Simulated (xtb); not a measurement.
**C2H6Ge2O (SMILES C#[C][GeH2][O][GeH3]): GFN2-xTB**

What is the vertical ionisation energy of C2H6Ge2O at GFN2-xTB? 

The calculation is run with xtb 6.7.1.

13 further runs of the same task are left out: 13 set aside as unsound or not needed.

## Step 1: Starting point

The species is C2H6Ge2O (11 atoms), meant as a singlet with charge 0. SMILES: `C#[C][GeH2][O][GeH3]`. Geometry: a GFN2-xTB relaxation, a rough one for these elements and not checked as a minimum. This is one conformer, not always the lowest.

Bond lengths: C1–C2 1.203 Å, C2–Ge3 1.903 Å, Ge3–O4 1.747 Å, O4–Ge5 1.737 Å, C1–H6 1.054 Å, Ge3–H7 1.506 Å, Ge3–H8 1.500 Å, Ge5–H9 1.501 Å, Ge5–H10 1.502 Å, Ge5–H11 1.496 Å. Some angles: C1–C2–Ge3 176.7°, C2–Ge3–O4 108.7°, Ge3–O4–Ge5 144.0°, C2–C1–H6 178.7°, C2–Ge3–H7 110.2°, C2–Ge3–H8 111.9°, O4–Ge3–H7 109.0°, O4–Ge3–H8 102.7°, O4–Ge5–H9 109.3°, O4–Ge5–H10 108.1°.

## Step 2: Energy and forces at GFN2-xTB

The input, in.coord:

```
$coord angs
    -1.5424500     1.0873800     2.2015500  C
    -0.6962100     0.3417800     1.7823700  C
     0.5893700    -0.8401000     1.0249900  Ge
     0.3693600    -0.8697000    -0.7080200  O
     0.3184100     0.1198100    -2.1352400  Ge
    -2.2706600     1.7430600     2.5890300  H
     1.9825100    -0.3590200     1.3333800  H
     0.3355700    -2.2661500     1.4132200  H
    -0.5605200     1.3104900    -1.8834900  H
     1.7228600     0.5438700    -2.4583000  H
    -0.2482400    -0.8114300    -3.1594900  H
$end
```

Started as:

```
$ xtb --grad --json -- in.coord > run.log 2> xtb.err
```

The log of the run:

```text
* xtb version 6.7.1
   ID    Z sym.   atoms
    1    6 C      1, 2
    2   32 Ge     3, 5
    3    8 O      4
    4    1 H      6-11

           -------------------------------------------------
          |                Calculation Setup                |
           -------------------------------------------------

          program call               : xtb --grad --json -- in.coord
          coordinate file            : in.coord
          omp threads                :                     1

           -------------------------------------------------
          |                 G F N 2 - x T B                 |
           -------------------------------------------------

      * Hamiltonian:
        H0-scaling (s, p, d)           1.850000    2.230000    2.230000
        zeta-weighting                 0.500000
      * Dispersion:
        s8                             2.700000
        a1                             0.520000
        a2                             5.000000
        s9                             5.000000
      * Repulsion:
        kExp                           1.500000    1.000000
        rExp                           1.000000
      * Coulomb:
        alpha                          2.000000
        third order                    shell-resolved
        anisotropic                    true
        a3                             3.000000
        a5                             4.000000
        cn-shift                       1.200000
        cn-exp                         4.000000
        max-rad                        5.000000

          ...................................................
          :                      SETUP                      :
          :.................................................:
          :  # basis functions                  38          :
          :  # atomic orbitals                  36          :
          :  # shells                           18          :
          :  # electrons                        28          :
          :  max. iterations                   250          :
          :  Hamiltonian                  GFN2-xTB          :
          :  restarted?                      false          :
          :  GBSA solvation                  false          :
          :  PC potential                    false          :
          :  electronic temp.          300.0000000     K    :
          :  accuracy                    1.0000000          :
          :  -> integral cutoff          0.2500000E+02      :
          :  -> integral neglect         0.1000000E-07      :
          :  -> SCF convergence          0.1000000E-05 Eh   :
          :  -> wf. convergence          0.1000000E-03 e    :
          :  Broyden damping             0.4000000          :
          :  net charge                          0          :
          :  unpaired electrons                  0          :
          ...................................................

 iter      E             dE          RMSdq      gap      omega  full diag
   1    -15.2087123 -0.152087E+02  0.134E+01    4.52       0.0  T
   2    -15.2211435 -0.124312E-01  0.827E+00    5.49       1.0  T
   3    -15.2158853  0.525823E-02  0.665E+00    5.57       1.0  T
   4    -15.3695568 -0.153671E+00  0.233E+00    5.76       1.0  T
   5    -15.3841617 -0.146049E-01  0.972E-01    5.78       1.0  T
   6    -15.3900357 -0.587398E-02  0.331E-01    5.77       1.0  T
   7    -15.3907330 -0.697288E-03  0.151E-01    5.79       1.0  T
   8    -15.3907642 -0.312280E-04  0.679E-02    5.79       1.0  T
   9    -15.3907655 -0.133269E-05  0.146E-02    5.79       2.1  T
  10    -15.3907654  0.183330E-06  0.871E-03    5.79       3.5  T
  11    -15.3907656 -0.211625E-06  0.193E-03    5.79      15.6  T
  12    -15.3907656 -0.247103E-08  0.928E-04    5.79      32.5  T
  13    -15.3907656 -0.455662E-09  0.207E-04    5.79     145.5  T

   *** convergence criteria satisfied after 13 iterations ***

         #    Occupation            Energy/Eh            Energy/eV
      -------------------------------------------------------------
         1        2.0000           -0.6810505             -18.5323
       ...           ...                  ...                  ...
         8        2.0000           -0.4843353             -13.1794
         9        2.0000           -0.4498716             -12.2416
        10        2.0000           -0.4463337             -12.1454
        11        2.0000           -0.4361897             -11.8693
        12        2.0000           -0.4328411             -11.7782
        13        2.0000           -0.4252395             -11.5714
        14        2.0000           -0.4213096             -11.4644 (HOMO)
        15                         -0.2083789              -5.6703 (LUMO)
        16                         -0.2037576              -5.5445
        17                         -0.1434410              -3.9032
        18                         -0.1243301              -3.3832
        19                         -0.1116754              -3.0388
       ...                                ...                  ...
        36                          1.3063614              35.5479
      -------------------------------------------------------------
                  HL-Gap            0.2129306 Eh            5.7941 eV
             Fermi-level           -0.3148442 Eh           -8.5673 eV

 SCC (total)                   0 d,  0 h,  0 min,  0.007 sec
 SCC setup                      ...        0 min,  0.000 sec (  1.037%)
 Dispersion                     ...        0 min,  0.000 sec (  0.638%)
 classical contributions        ...        0 min,  0.000 sec (  0.252%)
 integral evaluation            ...        0 min,  0.001 sec ( 14.919%)
 iterations                     ...        0 min,  0.004 sec ( 54.396%)
 molecular gradient             ...        0 min,  0.002 sec ( 27.791%)
 printout                       ...        0 min,  0.000 sec (  0.858%)

         :::::::::::::::::::::::::::::::::::::::::::::::::::::
         ::                     SUMMARY                     ::
         :::::::::::::::::::::::::::::::::::::::::::::::::::::
         :: total energy             -15.207970154003 Eh    ::
         :: gradient norm              0.000780019970 Eh/a0 ::
         :: HOMO-LUMO gap              5.794137378919 eV    ::
         ::.................................................::
         :: SCC energy               -15.390751312491 Eh    ::
         :: -> isotropic ES            0.017751123648 Eh    ::
         :: -> anisotropic ES         -0.003621484900 Eh    ::
         :: -> anisotropic XC          0.009580670136 Eh    ::
         :: -> dispersion             -0.006948964269 Eh    ::
         :: repulsion energy           0.182781158487 Eh    ::
         :: add. restraining           0.000000000000 Eh    ::
         :: total charge               0.000000000000 e     ::
         :::::::::::::::::::::::::::::::::::::::::::::::::::::

           -------------------------------------------------
          |                Property Printout                |
           -------------------------------------------------

    * Orbital Energies and Occupations

         #    Occupation            Energy/Eh            Energy/eV
      -------------------------------------------------------------
         1        2.0000           -0.6810505             -18.5323
         2        2.0000           -0.6583330             -17.9142
         3        2.0000           -0.6182408             -16.8232
         4        2.0000           -0.5968458             -16.2410
         5        2.0000           -0.5285315             -14.3821
         6        2.0000           -0.4895330             -13.3209
         7        2.0000           -0.4861903             -13.2299
         8        2.0000           -0.4843353             -13.1794
         9        2.0000           -0.4498716             -12.2416
        10        2.0000           -0.4463337             -12.1454
        11        2.0000           -0.4361897             -11.8693
        12        2.0000           -0.4328411             -11.7782
        13        2.0000           -0.4252395             -11.5714
        14        2.0000           -0.4213096             -11.4644 (HOMO)
        15                         -0.2083789              -5.6703 (LUMO)
        16                         -0.2037576              -5.5445
        17                         -0.1434410              -3.9032
        18                         -0.1243301              -3.3832
        19                         -0.1116754              -3.0388
        20                         -0.0965807              -2.6281
        21                         -0.0861277              -2.3437
        22                         -0.0607732              -1.6537
        23                         -0.0198300              -0.5396
        24                          0.0347085               0.9445
        25                          0.0594752               1.6184
       ...                                ...                  ...
        36                          1.3063614              35.5479
      -------------------------------------------------------------
                  HL-Gap            0.2129306 Eh            5.7941 eV
             Fermi-level           -0.3148442 Eh           -8.5673 eV

     #   Z          covCN         q      C6AA      α(0)
     1   6 C        1.911    -0.068    32.958     9.272
     2   6 C        1.876    -0.059    32.717     9.239
     3  32 Ge       3.620     0.251   167.073    23.230
     4   8 O        1.562    -0.405    21.002     6.183
     5  32 Ge       3.662     0.225   167.366    23.237
     6   1 H        0.928     0.091     1.868     2.137
     7   1 H        0.937    -0.006     3.166     2.782
     8   1 H        0.938     0.004     2.992     2.704
     9   1 H        0.938    -0.014     3.307     2.843
    10   1 H        0.937    -0.014     3.318     2.848
    11   1 H        0.939    -0.005     3.143     2.772

 Mol. C6AA /au·bohr⁶  :       2701.416385
 Mol. C8AA /au·bohr⁸  :     133202.612779
 Mol. α(0) /au        :         87.246274

Wiberg/Mayer (AO) data.
largest (>0.10) Wiberg bond orders for each atom

 ---------------------------------------------------------------------------
     #   Z sym  total        # sym  WBO       # sym  WBO       # sym  WBO
 ---------------------------------------------------------------------------
     1   6 C    3.973 --     2 C    2.891     6 H    0.961
     2   6 C    3.960 --     1 C    2.891     3 Ge   0.905
     3  32 Ge   3.699 --     4 O    1.045     2 C    0.905     7 H    0.817
                             8 H    0.816
     4   8 O    2.375 --     5 Ge   1.090     3 Ge   1.045
     5  32 Ge   3.602 --     4 O    1.090     9 H    0.834    10 H    0.833
                            11 H    0.832
     6   1 H    0.991 --     1 C    0.961
     7   1 H    1.000 --     3 Ge   0.817
     8   1 H    1.000 --     3 Ge   0.816
     9   1 H    1.000 --     5 Ge   0.834
    10   1 H    1.000 --     5 Ge   0.833
    11   1 H    1.000 --     5 Ge   0.832
 ---------------------------------------------------------------------------

Topologies differ in total number of bonds
Writing topology from bond orders to xtbtopo.mol

molecular dipole:
                 x           y           z       tot (Debye)
 q only:       -0.033       0.386       0.225
   full:       -0.040       0.415       0.218       1.197
molecular quadrupole (traceless):
                xx          xy          yy          xz          yz          zz
 q only:       -0.923      -1.183      -2.057      -0.530      -1.494       2.980
  q+dip:        2.815      -3.510       0.201      -2.603       1.953      -3.016
   full:        0.522      -2.160      -1.567      -1.321      -0.353       1.045

           -------------------------------------------------
          | TOTAL ENERGY              -15.207970154003 Eh   |
          | GRADIENT NORM               0.000780019970 Eh/α |
          | HOMO-LUMO GAP               5.794137378919 eV   |
           -------------------------------------------------

------------------------------------------------------------------------
------------------------------------------------------------------------
 total:
 * wall-time:     0 d,  0 h,  0 min,  0.016 sec
 *  cpu-time:     0 d,  0 h,  0 min,  0.016 sec
 * ratio c/w:     1.000 speedup
 SCF:
 * wall-time:     0 d,  0 h,  0 min,  0.007 sec
 *  cpu-time:     0 d,  0 h,  0 min,  0.007 sec
 * ratio c/w:     1.000 speedup
```

Standard error:

```text
normal termination of xtb
```

It took 0.038 s on 1 thread of Intel Xeon Platinum 8375C at 2.90GHz (Ice Lake), shared host.

[end of part 1 of 2]
